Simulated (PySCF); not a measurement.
# C₃H₉Ga: NMR shifts at several levels of theory

Aim: compute the NMR shifts of C₃H₉Ga (`CC[CH2][GaH2]`) at several levels, and see how far they spread and what each costs.

The runs use PySCF 2.14.0, with density-fitted response routines of our own; the level of theory stands in each step. All values are computed, except where a source is named. Atoms are numbered from 0 throughout.

1 further run of the same task is left out (for a known fault of the program).

## Step 1: The molecule as given

13 atoms, charge 0, multiplicity 1; geometry from: GFN2-xTB. The atoms were then displaced at random by about 0.01 Å, so the start is not that level's minimum.

Bonds of the start (Å): C0–C1 1.50, C1–C2 1.52, C2–Ga3 2.08, C0–H4 1.10, C0–H5 1.12, C0–H6 1.08, C1–H7 1.10, C1–H8 1.09, C2–H9 1.08, C2–H10 1.12, Ga3–H11 1.56, Ga3–H12 1.61.

## Step 2: Relaxing the molecule at PBE0-D3(BJ)/def2-SVP

The job: settings as JSON, then the geometry in Å.

```
{"job": {"xc": "PBE0", "basis": "def2-SVP", "d3": "d3bj", "grid": 1, "shake": 0.01, "kind": "geom"}, "charge": 0, "multiplicity": 1}
C     -1.258060     0.227570    -1.022140
C     -0.842450    -0.338060     0.304500
C      0.568210    -0.890710     0.209500
Ga     1.877700     0.687740    -0.115440
H     -0.581600     1.039050    -1.338160
H     -2.280140     0.685730    -0.958800
H     -1.270010    -0.513410    -1.801610
H     -0.853410     0.460900     1.064580
H     -1.538600    -1.111560     0.630510
H      0.656060    -1.633060    -0.576860
H      0.827780    -1.418360     1.157010
H      3.269950     0.639080    -0.814900
H      1.430400     2.148200     0.390230
```

On the command line:

```
> OMP_NUM_THREADS=1 python probes_run.py task.json out
```

The driver reads the jobs from task.json and runs them one after another.

Log:

```text
step   0  E = -2043.83239025  max force = 0.023934
step   1  E = -2043.83805107  max force = 0.004823
step   2  E = -2043.83833818  max force = 0.002381
step   3  E = -2043.83842520  max force = 0.001395
step   4  E = -2043.83848915  max force = 0.000851
step   5  E = -2043.83850729  max force = 0.000630
step   6  E = -2043.83851876  max force = 0.000456
step   7  E = -2043.83851997  max force = 0.000370
optimisation converged
```

It took 43 s on 1 thread of Arm Neoverse V1, shared host; peak memory 0.52 GiB.

Along the way:

```tsv
step	energy from step 0 (eV)	largest force component (eV/Å)
0	0.0000	1.2307
1	-0.1540	0.2480
2	-0.1619	0.1224
3	-0.1642	0.0717
4	-0.1660	0.0438
5	-0.1665	0.0324
6	-0.1668	0.0234
7	-0.1668	0.0190
```

Close pairs (by a distance rule), those that changed most:

```tsv
bond	before (Å)	after (Å)	change (Å)
C2–Ga3	2.077	1.977	-0.099
Ga3–H12	1.609	1.579	-0.030
C0–H6	1.076	1.102	+0.027
C0–H5	1.122	1.101	-0.021
C0–C1	1.501	1.521	+0.020
C2–H9	1.085	1.105	+0.020
Ga3–H11	1.559	1.577	+0.018
C1–H8	1.091	1.105	+0.014
```

The next job starts from the end point, and lists it.

```tsv
at the end point	value
point group (found at 0.08 Å tolerance)	C1
rotational constants (GHz, main isotopes)	10.316, 2.204, 1.977
dipole moment (D)	0.90
```

## Step 3: Shielding tensors: PBE0/pcSseg-2

The job: settings as JSON, then the geometry in Å.

```
{"job": {"kind": "nmr", "xc": "PBE0", "basis": "pcSseg-2", "pop": false}, "charge": 0, "multiplicity": 1}
C     -1.350168     0.280046    -1.014408
C     -0.849230    -0.335003     0.283432
C      0.605197    -0.790916     0.202174
Ga     1.923846     0.650327    -0.102505
H     -0.760288     1.173574    -1.286021
H     -2.402186     0.595928    -0.942834
H     -1.272410    -0.433742    -1.850879
H     -0.963364     0.400098     1.099181
H     -1.500198    -1.185792     0.554009
H      0.734231    -1.567318    -0.572756
H      0.916426    -1.275498     1.147927
H      3.352459     0.336078    -0.690746
H      1.572148     2.135314     0.301705
```

Level: GIAO PBE0/pcSseg-2 NMR shielding, non-relativistic, gas phase.

Log:

```text
coarse grid: 45208 points
cycle   1  E = -2044.1450333193  dE = -5.206e-01  |g| = 1.145e+00  |ddm| = 2.261e+00
cycle   2  E = -2044.0459022623  dE =  9.913e-02  |g| = 1.533e+00  |ddm| = 8.743e-01
cycle   3  E = -2044.2447849009  dE = -1.989e-01  |g| = 9.574e-02  |ddm| = 5.361e-01
cycle   4  E = -2044.2454330780  dE = -6.482e-04  |g| = 2.838e-02  |ddm| = 4.510e-02
cycle   5  E = -2044.2456235822  dE = -1.905e-04  |g| = 4.261e-03  |ddm| = 1.915e-02
cycle   6  E = -2044.2456278885  dE = -4.306e-06  |g| = 1.159e-03  |ddm| = 3.587e-03
final grid: 95264 points
cycle   7  E = -2044.2456201624  dE = -9.485e-08  |g| = 1.345e-03  |ddm| = 3.849e-03
cycle   8  E = -2044.2456200347  dE =  1.277e-07  |g| = 1.837e-03  |ddm| = 1.625e-03
cycle   9  E = -2044.2456204660  dE = -4.313e-07  |g| = 1.839e-04  |ddm| = 7.715e-04
cycle  10  E = -2044.2456204708  dE = -4.849e-09  |g| = 2.738e-05  |ddm| = 1.144e-04
cycle  11  E = -2044.2456204710  dE = -1.405e-10  |g| = 4.359e-06  |ddm| = 1.914e-05
converged SCF energy = -2044.2456204710

GIAO shielding tensors (ppm)
atom      isotropic    diamagn.    paramagn.     s11        s22        s33       span
  0 C      162.550     241.665     -79.116    145.755    156.733    185.161     39.406
  1 C      159.437     238.966     -79.529    153.261    156.439    168.609     15.348
  2 C      155.572     239.721     -84.150    127.786    160.236    178.693     50.907
  3 Ga    1079.137    2638.857   -1559.721    760.608   1079.023   1397.778    637.170
  4 H       30.543      30.731      -0.188     26.434     30.250     34.943      8.509
  5 H       29.969      28.244       1.725     25.733     26.901     37.271     11.538
  6 H       30.429      29.365       1.065     26.839     28.476     35.974      9.135
  7 H       29.384      30.394      -1.010     25.449     28.030     34.673      9.224
  8 H       29.334      28.954       0.380     24.088     28.056     35.857     11.768
  9 H       29.884      29.420       0.464     25.751     29.239     34.661      8.910
 10 H       30.557      28.647       1.910     25.666     28.982     37.023     11.357
 11 H       24.766      28.095      -3.329     19.314     21.267     33.716     14.402
 12 H       24.776      28.615      -3.839     19.776     21.881     32.670     12.894
```

Wall time 39 s (1 thread of Arm Neoverse V1, shared host); peak memory 1.2 GiB.

The references, computed at this level on geometries of the same kind, shield at (ppm): 1H TMS 31.25, 13C TMS 184.1, 71Ga GaH4- 1718. Their shielding less the atom's gives the shift. The references are single molecules in the gas phase. Shifts against hydride references such as AlH4− lie on their own scale. Atoms listed in one row are averaged.

```tsv
atoms	environment	σ (ppm)	δ (ppm)
C2	sp3 CH2 bonded to Ga	155.6	28.6
C1	sp3 CH2	159.4	24.7
C0	methyl carbon	162.5	21.6
H11, H12	hydrogen on a Ga bonded to C	24.77	6.47
H7, H8	hydrogen on an sp3 CH2	29.36	1.89
H9, H10	hydrogen on an sp3 CH2 bonded to Ga	30.22	1.02
H4, H5, H6	hydrogen on a methyl carbon	30.31	0.93
Ga3	Ga bonded to C, 2 H	1079	639
```

## Step 4: Nuclear shieldings: mPW1PW91/pcSseg-2

Settings changed since step 3:

```diff
@@ -1,2 +1,2 @@
-{"job": {"kind": "nmr", "xc": "PBE0", "basis": "pcSseg-2", "pop": false}, "charge": 0, "multiplicity": 1}
+{"job": {"kind": "nmr", "xc": "mPW1PW91", "basis": "pcSseg-2", "pop": false}, "charge": 0, "multiplicity": 1}
 C     -1.350168     0.280046    -1.014408
```

With the program's defaults for keys left out, this is: GIAO mPW1PW91/pcSseg-2 NMR shielding, non-relativistic, gas phase.

Log:

```text
coarse grid: 45208 points
cycle   1  E = -2044.6875525670  dE = -5.195e-01  |g| = 1.130e+00  |ddm| = 2.251e+00
cycle   2  E = -2044.5903305371  dE =  9.722e-02  |g| = 1.514e+00  |ddm| = 8.724e-01
cycle   3  E = -2044.7862684241  dE = -1.959e-01  |g| = 9.607e-02  |ddm| = 5.344e-01
cycle   4  E = -2044.7869038848  dE = -6.355e-04  |g| = 2.918e-02  |ddm| = 4.438e-02
cycle   5  E = -2044.7871049609  dE = -2.011e-04  |g| = 4.297e-03  |ddm| = 1.939e-02
cycle   6  E = -2044.7871093649  dE = -4.404e-06  |g| = 1.224e-03  |ddm| = 3.669e-03
final grid: 95264 points
cycle   7  E = -2044.7870868029  dE = -9.063e-08  |g| = 1.464e-03  |ddm| = 4.108e-03
cycle   8  E = -2044.7870866381  dE =  1.648e-07  |g| = 2.023e-03  |ddm| = 1.730e-03
cycle   9  E = -2044.7870871512  dE = -5.131e-07  |g| = 1.844e-04  |ddm| = 8.353e-04
cycle  10  E = -2044.7870871564  dE = -5.199e-09  |g| = 2.852e-05  |ddm| = 1.182e-04
cycle  11  E = -2044.7870871565  dE = -1.546e-10  |g| = 5.009e-06  |ddm| = 2.009e-05
converged SCF energy = -2044.7870871565

GIAO shielding tensors (ppm)
atom      isotropic    diamagn.    paramagn.     s11        s22        s33       span
  0 C      161.908     242.007     -80.099    145.339    156.138    184.247     38.908
  1 C      158.758     238.993     -80.236    152.605    155.788    167.880     15.276
  2 C      155.096     239.585     -84.489    127.698    159.675    177.913     50.215
  3 Ga    1076.786    2639.388   -1562.602    758.721   1078.605   1393.033    634.312
  4 H       30.593      30.803      -0.210     26.492     30.317     34.970      8.478
  5 H       30.027      28.259       1.768     25.819     26.974     37.288     11.469
  6 H       30.477      29.402       1.075     26.892     28.539     35.998      9.106
  7 H       29.443      30.415      -0.972     25.531     28.090     34.707      9.176
  8 H       29.398      28.988       0.410     24.185     28.121     35.888     11.703
  9 H       29.943      29.410       0.533     25.821     29.296     34.713      8.892
 10 H       30.611      28.637       1.974     25.747     29.038     37.048     11.301
 11 H       24.842      28.145      -3.304     19.384     21.332     33.808     14.424
 12 H       24.855      28.720      -3.865     19.855     21.936     32.773     12.918
```

Wall time 38 s (1 thread of Arm Neoverse V1, shared host); peak memory 1.2 GiB.

This run: δ C2 28.4, C1 24.8, C0 21.6, Ga3 634, H11 6.44, H7 1.87 ppm (means over like atoms).

## Step 5: Shielding tensors: WP04/pcSseg-2

Settings changed since step 4:

```diff
@@ -1,2 +1,2 @@
-{"job": {"kind": "nmr", "xc": "mPW1PW91", "basis": "pcSseg-2", "pop": false}, "charge": 0, "multiplicity": 1}
+{"job": {"kind": "nmr", "xc": "WP04", "basis": "pcSseg-2", "pop": false}, "charge": 0, "multiplicity": 1}
 C     -1.350168     0.280046    -1.014408
```

Method: GIAO WP04/pcSseg-2 NMR shielding, non-relativistic, gas phase.

Log:

```text
coarse grid: 45208 points
cycle   1  E = -2058.5224857715  dE = -5.656e-01  |g| = 7.363e-01  |ddm| = 2.212e+00
cycle   2  E = -2058.3860870381  dE =  1.364e-01  |g| = 9.956e-01  |ddm| = 1.140e+00
cycle   3  E = -2058.6367406513  dE = -2.507e-01  |g| = 1.295e-01  |ddm| = 7.607e-01
cycle   4  E = -2058.6396080438  dE = -2.867e-03  |g| = 5.656e-02  |ddm| = 9.862e-02
cycle   5  E = -2058.6401422440  dE = -5.342e-04  |g| = 1.049e-02  |ddm| = 3.202e-02
cycle   6  E = -2058.6401631913  dE = -2.095e-05  |g| = 3.198e-03  |ddm| = 8.145e-03
cycle   7  E = -2058.6401644656  dE = -1.274e-06  |g| = 1.278e-03  |ddm| = 2.307e-03
final grid: 95264 points
cycle   8  E = -2058.6401146214  dE =  7.373e-08  |g| = 1.777e-03  |ddm| = 5.541e-03
cycle   9  E = -2058.6401138454  dE =  7.760e-07  |g| = 2.636e-03  |ddm| = 2.465e-03
cycle  10  E = -2058.6401152302  dE = -1.385e-06  |g| = 1.186e-04  |ddm| = 1.533e-03
cycle  11  E = -2058.6401152339  dE = -3.670e-09  |g| = 2.076e-05  |ddm| = 9.089e-05
cycle  12  E = -2058.6401152340  dE = -9.959e-11  |g| = 6.663e-06  |ddm| = 1.799e-05
converged SCF energy = -2058.6401152340

GIAO shielding tensors (ppm)
atom      isotropic    diamagn.    paramagn.     s11        s22        s33       span
  0 C      150.041     241.728     -91.687    134.932    144.129    171.062     36.129
  1 C      145.218     238.754     -93.536    138.804    142.107    154.743     15.939
  2 C      145.091     240.708     -95.618    122.365    147.592    165.315     42.950
  3 Ga    1121.522    2644.630   -1523.108    849.197   1143.096   1372.273    523.077
  4 H       30.935      31.481      -0.546     27.067     30.771     34.966      7.899
  5 H       30.400      28.714       1.687     26.553     27.554     37.093     10.540
  6 H       30.801      30.076       0.725     27.441     29.009     35.952      8.511
  7 H       29.914      31.083      -1.169     26.307     28.645     34.790      8.483
  8 H       29.813      29.484       0.329     24.994     28.633     35.813     10.819
  9 H       30.511      30.313       0.198     26.641     29.857     35.036      8.395
 10 H       31.017      29.447       1.570     26.595     29.590     36.867     10.272
 11 H       26.052      28.963      -2.911     20.685     22.333     35.137     14.452
 12 H       26.090      29.629      -3.540     21.171     22.892     34.205     13.035
```

It took 40 s on 1 thread of Arm Neoverse V1, shared host; peak memory 1.3 GiB.

This run: δ C2 27.0, C1 26.9, C0 22.1, Ga3 545, H11 5.54, H7 1.75 ppm (means over like atoms).

## Step 6: Nuclear shieldings: B97-2/pcSseg-2

Settings changed since step 5:

```diff
@@ -1,2 +1,2 @@
-{"job": {"kind": "nmr", "xc": "WP04", "basis": "pcSseg-2", "pop": false}, "charge": 0, "multiplicity": 1}
+{"job": {"kind": "nmr", "xc": "B97-2", "basis": "pcSseg-2", "pop": false}, "charge": 0, "multiplicity": 1}
 C     -1.350168     0.280046    -1.014408
```

With the program's defaults for keys left out, this is: GIAO B97-2/pcSseg-2 NMR shielding, non-relativistic, gas phase.

Log:

```text
coarse grid: 45208 points
cycle   1  E = -2045.0200467251  dE = -5.455e-01  |g| = 9.948e-01  |ddm| = 2.256e+00
cycle   2  E = -2044.9319730988  dE =  8.807e-02  |g| = 1.332e+00  |ddm| = 8.553e-01
cycle   3  E = -2045.1058652293  dE = -1.739e-01  |g| = 1.056e-01  |ddm| = 5.316e-01
cycle   4  E = -2045.1067238940  dE = -8.587e-04  |g| = 3.102e-02  |ddm| = 5.037e-02
cycle   5  E = -2045.1069521555  dE = -2.283e-04  |g| = 4.785e-03  |ddm| = 2.090e-02
cycle   6  E = -2045.1069576206  dE = -5.465e-06  |g| = 1.372e-03  |ddm| = 4.076e-03
final grid: 95264 points
cycle   7  E = -2045.1069307872  dE = -3.200e-08  |g| = 1.835e-03  |ddm| = 4.324e-03
cycle   8  E = -2045.1069304703  dE =  3.170e-07  |g| = 2.677e-03  |ddm| = 2.115e-03
cycle   9  E = -2045.1069312833  dE = -8.130e-07  |g| = 2.104e-04  |ddm| = 1.035e-03
cycle  10  E = -2045.1069312912  dE = -7.956e-09  |g| = 3.090e-05  |ddm| = 1.482e-04
cycle  11  E = -2045.1069312914  dE = -1.901e-10  |g| = 5.034e-06  |ddm| = 2.294e-05
converged SCF energy = -2045.1069312914

GIAO shielding tensors (ppm)
atom      isotropic    diamagn.    paramagn.     s11        s22        s33       span
  0 C      161.699     242.147     -80.448    145.368    155.870    183.860     38.491
  1 C      158.188     239.594     -81.406    152.013    155.178    167.373     15.359
  2 C      155.361     240.099     -84.738    128.926    159.529    177.630     48.704
  3 Ga    1092.907    2640.183   -1547.276    781.696   1101.350   1395.676    613.979
  4 H       30.647      31.030      -0.384     26.602     30.381     34.958      8.357
  5 H       30.073      28.197       1.876     25.917     27.054     37.247     11.330
  6 H       30.532      29.496       1.037     27.001     28.611     35.986      8.984
  7 H       29.509      30.634      -1.126     25.649     28.183     34.695      9.047
  8 H       29.444      29.002       0.442     24.284     28.191     35.856     11.572
  9 H       30.031      29.589       0.443     25.960     29.386     34.748      8.788
 10 H       30.662      28.756       1.906     25.863     29.122     36.999     11.136
 11 H       24.983      28.315      -3.332     19.537     21.465     33.946     14.409
 12 H       25.005      28.922      -3.918     20.013     22.078     32.923     12.910
```

Run time: 38 s. Hardware: 1 thread of Arm Neoverse V1, shared host; peak memory 1.2 GiB.

Key values: δ C2 28.1, C1 25.3, C0 21.8, Ga3 620, H11 6.37, H7 1.88 ppm (means over like atoms).

## Step 7: Shielding tensors: BHandHLYP/pcSseg-2

Settings changed since step 6:

```diff
@@ -1,2 +1,2 @@
-{"job": {"kind": "nmr", "xc": "B97-2", "basis": "pcSseg-2", "pop": false}, "charge": 0, "multiplicity": 1}
+{"job": {"kind": "nmr", "xc": "BHandHLYP", "basis": "pcSseg-2", "pop": false}, "charge": 0, "multiplicity": 1}
 C     -1.350168     0.280046    -1.014408
```

Level: GIAO BHandHLYP/pcSseg-2 NMR shielding, non-relativistic, gas phase.

Log:

```text
coarse grid: 45208 points
cycle   1  E = -2044.4770392836  dE = -4.737e-01  |g| = 8.991e-01  |ddm| = 2.218e+00
cycle   2  E = -2044.4679220954  dE =  9.117e-03  |g| = 9.943e-01  |ddm| = 5.888e-01
cycle   3  E = -2044.5381021293  dE = -7.018e-02  |g| = 7.530e-02  |ddm| = 2.927e-01
cycle   4  E = -2044.5384509186  dE = -3.488e-04  |g| = 2.124e-02  |ddm| = 3.307e-02
cycle   5  E = -2044.5385584466  dE = -1.075e-04  |g| = 4.352e-03  |ddm| = 1.711e-02
cycle   6  E = -2044.5385637157  dE = -5.269e-06  |g| = 1.289e-03  |ddm| = 4.483e-03
final grid: 95264 points
cycle   7  E = -2044.5385395136  dE = -1.061e-07  |g| = 1.309e-03  |ddm| = 2.577e-03
cycle   8  E = -2044.5385395084  dE =  5.174e-09  |g| = 1.424e-03  |ddm| = 1.445e-03
cycle   9  E = -2044.5385398369  dE = -3.285e-07  |g| = 1.083e-04  |ddm| = 6.903e-04
cycle  10  E = -2044.5385398383  dE = -1.384e-09  |g| = 1.685e-05  |ddm| = 4.927e-05
cycle  11  E = -2044.5385398384  dE = -5.093e-11  |g| = 4.563e-06  |ddm| = 1.417e-05
converged SCF energy = -2044.5385398384

GIAO shielding tensors (ppm)
atom      isotropic    diamagn.    paramagn.     s11        s22        s33       span
  0 C      162.863     238.663     -75.800    146.884    157.038    184.667     37.783
  1 C      160.054     236.247     -76.193    154.705    156.934    168.523     13.818
  2 C      158.028     237.773     -79.744    131.608    161.765    180.711     49.103
  3 Ga    1153.012    2638.321   -1485.309    859.802   1164.582   1434.652    574.850
  4 H       30.744      30.598       0.147     26.585     30.486     35.162      8.578
  5 H       30.157      28.490       1.667     25.938     27.095     37.438     11.500
  6 H       30.622      29.392       1.230     26.969     28.676     36.221      9.252
  7 H       29.701      30.392      -0.690     25.765     28.277     35.063      9.298
  8 H       29.597      29.131       0.466     24.362     28.304     36.123     11.761
  9 H       30.282      29.602       0.680     26.119     29.496     35.233      9.114
 10 H       30.916      28.937       1.979     26.068     29.299     37.381     11.313
 11 H       25.350      28.256      -2.906     19.971     21.591     34.487     14.515
 12 H       25.356      28.691      -3.335     20.420     22.195     33.453     13.034
```

Wall time 38 s (1 thread of Arm Neoverse V1, shared host); peak memory 1.2 GiB.

Key values: δ C2 26.2, C1 24.2, C0 21.4, Ga3 593, H11 6.10, H7 1.80 ppm (means over like atoms).

## Step 8: Nuclear shieldings: CAM-B3LYP/pcSseg-2

Settings changed since step 7:

```diff
@@ -1,2 +1,2 @@
-{"job": {"kind": "nmr", "xc": "BHandHLYP", "basis": "pcSseg-2", "pop": false}, "charge": 0, "multiplicity": 1}
+{"job": {"kind": "nmr", "xc": "CAM-B3LYP", "basis": "pcSseg-2", "pop": false}, "charge": 0, "multiplicity": 1}
 C     -1.350168     0.280046    -1.014408
```

Method: GIAO CAM-B3LYP/pcSseg-2 NMR shielding, non-relativistic, gas phase.

Log:

```text
coarse grid: 45208 points
cycle   1  E = -2044.6210083712  dE = -4.550e-01  |g| = 1.119e+00  |ddm| = 2.229e+00
cycle   2  E = -2044.5745400556  dE =  4.647e-02  |g| = 1.394e+00  |ddm| = 6.973e-01
cycle   3  E = -2044.7040798021  dE = -1.295e-01  |g| = 9.195e-02  |ddm| = 3.813e-01
cycle   4  E = -2044.7045026281  dE = -4.228e-04  |g| = 3.002e-02  |ddm| = 4.086e-02
cycle   5  E = -2044.7047259424  dE = -2.233e-04  |g| = 3.988e-03  |ddm| = 2.204e-02
cycle   6  E = -2044.7047306456  dE = -4.703e-06  |g| = 1.713e-03  |ddm| = 5.411e-03
final grid: 95264 points
cycle   7  E = -2044.7047106498  dE = -1.033e-07  |g| = 1.859e-03  |ddm| = 2.790e-03
cycle   8  E = -2044.7047105553  dE =  9.450e-08  |g| = 2.200e-03  |ddm| = 1.985e-03
cycle   9  E = -2044.7047112740  dE = -7.187e-07  |g| = 2.125e-04  |ddm| = 9.671e-04
cycle  10  E = -2044.7047112789  dE = -4.849e-09  |g| = 2.897e-05  |ddm| = 8.398e-05
cycle  11  E = -2044.7047112790  dE = -1.651e-10  |g| = 7.394e-06  |ddm| = 2.405e-05
converged SCF energy = -2044.7047112790

GIAO shielding tensors (ppm)
atom      isotropic    diamagn.    paramagn.     s11        s22        s33       span
  0 C      161.297     238.003     -76.706    144.493    155.248    184.150     39.657
  1 C      158.067     235.185     -77.118    152.189    154.970    167.041     14.852
  2 C      153.453     237.061     -83.608    124.662    158.440    177.257     52.595
  3 Ga    1032.918    2638.127   -1605.209    692.002   1020.222   1386.529    694.527
  4 H       30.597      30.184       0.413     26.515     30.338     34.940      8.425
  5 H       30.036      28.695       1.341     25.851     27.023     37.234     11.383
  6 H       30.498      29.303       1.195     26.921     28.577     35.997      9.075
  7 H       29.501      30.066      -0.565     25.625     28.171     34.706      9.080
  8 H       29.455      29.208       0.247     24.292     28.242     35.829     11.537
  9 H       29.997      29.444       0.553     25.930     29.403     34.660      8.729
 10 H       30.694      28.872       1.822     25.884     29.200     36.998     11.114
 11 H       24.872      27.909      -3.037     19.505     21.351     33.759     14.255
 12 H       24.877      28.224      -3.347     19.958     21.958     32.716     12.758
```

Wall time 55 s (1 thread of Arm Neoverse V1, shared host); peak memory 1.5 GiB.

This run: δ C2 29.1, C1 24.5, C0 21.3, Ga3 673, H11 6.46, H7 1.86 ppm (means over like atoms).

[end of part 1 of 2]
